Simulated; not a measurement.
# One shape, several levels: [GeH5]− (SMILES [H][Ge-]([H])([H])([H])[H])

Aim: a comparison of 6 runs (UHF/STO-3G, B2PLYP/STO-3G, B3LYP/STO-3G, UPBE/STO-3G, wB97X/STO-3G, UCCSD(T)/STO-3G) of [GeH5]−. 

Program for the calculation: unnamed code.

## (1) Starting point

The species is [GeH5]− (6 atoms), meant as a singlet with charge -1. SMILES: `[H][Ge-]([H])([H])([H])[H]`. The H6–Ge1 distance was set to 1.892 Å, away from the relaxed value.

Bond lengths: Ge1–H2 1.762 Å, Ge1–H3 1.782 Å, Ge1–H4 1.515 Å, Ge1–H5 1.514 Å. Angles: H2–Ge1–H3 179.8°, H2–Ge1–H4 90.4°, H2–Ge1–H5 90.0°, H3–Ge1–H4 89.6°, H3–Ge1–H5 89.8°, H4–Ge1–H5 120.0°.

## (2) The energy at UHF/STO-3G (run 1)

molecule.yaml

```yaml
crystal:
  periodic: [false, false, false]
  atoms:
    - symbol: Ge
      position_ang: [0.186865, 0.328163, 0.012271]
    - symbol: H
      position_ang: [0.163215, 0.323473, 1.774371]
    - symbol: H
      position_ang: [0.208695, 0.338663, -1.769189]
    - symbol: H
      position_ang: [1.701595, 0.340203, 0.021351]
    - symbol: H
      position_ang: [-0.580345, 1.633333, 0.005731]
    - symbol: H
      position_ang: [-0.746540, -1.317780, -0.016130]
basis:
  gaussian: {orbitals: STO-3G}
accuracy: high
magnetization: {spin_polarized: true, initial_magnetization: 0}
hamiltonian: {xc: hf}
total_charge: -1
```

Run with:

```bash
dft run molecule.yaml --threads 1 --pin off --max-ram 2610MiB --events-out events.jsonl --progress --plain --runs-dir runs
```

What it wrote:

```text
Warning: RAYON_NUM_THREADS=1 ignored (pool sized by the plan → 1); use --threads N
Functional definition: HF
  name "HF"
  exchange = exact_x
  correlation = 0
310 factors; integrals over basis functions are off by at most 5.7e-9 eV
mean field evaluation 1: about -55900.5422 eV, gradient 6.1e0 eV
mean field evaluation 2: about -55900.5652 eV, gradient 6.1e0 eV
mean field evaluation 4: about -55900.9949 eV, gradient 2.5e-1 eV
mean field evaluation 8: about -55900.9951 eV, gradient 8.8e-7 eV
mean field -55900.99507078 eV, -2054.3236777956 hartree, gradient 3.4e-8 eV, S^2 0.000000; 0 other end points of the search recorded, 0 dependent functions left out
reference -55900.99507078 eV, -2054.3236777956 hartree; 19, 19 occupied and 4, 4 virtual orbitals, 310 factors
Total energy: -55900.99507078 eV, -2054.3236777956 hartree
```

Wall time 0.12 s (1 thread of Arm Neoverse V2, shared host).

## (3) The energy at B2PLYP/STO-3G (run 2)

input.yaml

```yaml
crystal:
  periodic: [false, false, false]
  atoms:
    - symbol: Ge
      position_ang: [0.186865, 0.328163, 0.012271]
    - symbol: H
      position_ang: [0.163215, 0.323473, 1.774371]
    - symbol: H
      position_ang: [0.208695, 0.338663, -1.769189]
    - symbol: H
      position_ang: [1.701595, 0.340203, 0.021351]
    - symbol: H
      position_ang: [-0.580345, 1.633333, 0.005731]
    - symbol: H
      position_ang: [-0.746540, -1.317780, -0.016130]
basis:
  gaussian:
    orbitals: STO-3G
total_charge: -1
hamiltonian:
  xc: {name: B2PLYP}
correlation:
  frozen_orbitals: {Ge: 9, H: 0}
accuracy: high
```

Run with:

```bash
dft run input.yaml --threads 1 --pin off --max-ram 2610MiB --events-out events.jsonl --progress --plain --runs-dir runs
```

What it wrote:

```text
Warning: RAYON_NUM_THREADS=1 ignored (pool sized by the plan → 1); use --threads N
Functional definition: B2PLYP
  name "B2PLYP"
  parameter a = 0.53
  parameter c = 0.27
  exchange = (1 - a)*b88_x + a*exact_x
  correlation = (1 - c)*lyp_c + c*(mp2_os + mp2_ss)
310 factors; integrals over basis functions are off by at most 5.7e-9 eV
mean field evaluation 1: about -55928.8644 eV, gradient 1.3e1 eV
mean field evaluation 2: about -55928.8528 eV, gradient 1.3e1 eV
mean field evaluation 4: about -55929.6792 eV, gradient 3.1e-1 eV
mean field evaluation 8: about -55929.6785 eV, gradient 2.8e-3 eV
mean field evaluation 16: about -55929.6785 eV, gradient 4.4e-8 eV
mean field -55929.67846032 eV, -2055.3777729191 hartree, gradient 4.4e-8 eV, S^2 0.000000; 0 other end points of the search recorded, 0 dependent functions left out
9 core orbitals not correlated: weight in the atoms' cores, before any rotation towards them, 1.000 or more for the frozen orbitals, at most 0.000 for the correlated occupied ones
reference -55929.67847723 eV, -2055.3777735406 hartree; 10, 10 occupied and 4, 4 virtual orbitals, 310 factors
second order -2.11047180 eV of doubles, -0.00000000 eV of singles
Total energy: -55930.24830462 eV, -2055.3987143109 hartree
```

Run time: 1.4 s. Hardware: 1 thread of Arm Neoverse V2, shared host; peak memory 0.095 GiB.

Runs 3 to 5 aren't shown in full; the table further down has their settings and results.

## (4) The energy at UCCSD(T)/STO-3G (run 6)

run.yaml

```yaml
crystal:
  periodic: [false, false, false]
  atoms:
    - {symbol: Ge, position_ang: [0.186865, 0.328163, 0.012271]}
    - {symbol: H, position_ang: [0.163215, 0.323473, 1.774371]}
    - {symbol: H, position_ang: [0.208695, 0.338663, -1.769189]}
    - {symbol: H, position_ang: [1.701595, 0.340203, 0.021351]}
    - {symbol: H, position_ang: [-0.580345, 1.633333, 0.005731]}
    - {symbol: H, position_ang: [-0.746540, -1.317780, -0.016130]}
basis:
  gaussian:
    orbitals: STO-3G
total_charge: -1
magnetization:
  spin_polarized: true
correlation:
  method: ccsd_t
  frozen_orbitals: {Ge: 9, H: 0}
accuracy: high
scf:
  omitted_lower_state_checks: [cluster_reference, increment]
```

Run with:

```bash
dft run run.yaml --threads 1 --pin off --max-ram 2610MiB --events-out events.jsonl --progress --plain --runs-dir runs
```

What it wrote:

```text
Warning: RAYON_NUM_THREADS=1 ignored (pool sized by the plan → 1); use --threads N
[... 11 lines left out ...]
9 core orbitals not correlated: weight in the atoms' cores, before any rotation towards them, 1.000 or more for the frozen orbitals, at most 0.000 for the correlated occupied ones
[... 23 lines left out ...]
Total energy: -55903.36765053 eV, -2054.4108684933 hartree
Checks for a lower state left out: cluster_reference, increment
```

Wall time 0.26 s (1 thread of Arm Neoverse V2, shared host).

## (5) All runs side by side

| run | level | frozen core orbitals | energy (Eh) | wall time |
| --- | --- | --- | --- | --- |
| 1 | UHF/STO-3G | – | -2054.323678 | 0.12 s |
| 2 | B2PLYP/STO-3G | 9 | -2055.398714 | 1.4 s |
| 3 | B3LYP/STO-3G | – | -2055.768828 | 1 s |
| 4 | UPBE/STO-3G | – | -2055.369082 | 1.6 s |
| 5 | wB97X/STO-3G | – | -2055.812501 | 4.5 s |
| 6 | UCCSD(T)/STO-3G | 9 | -2054.410868 | 0.26 s |

## (6) What came out

| quantity | value |
| --- | --- |
| run 6: total energy | -2054.41087 Eh |
| run 6: correlation energy (9 core orbitals frozen) | -87.2 mEh |
| run 6: (T) correction | -1.11 mEh |
| run 6: T1 diagnostic | 0.007 |

Totals of different functionals can't be ranked against each other. In runs 1, 2, 3, 4, 5, 6 the basis is minimal, so the values are rough. All runs together took 8.9 s, the longest 4.5 s.
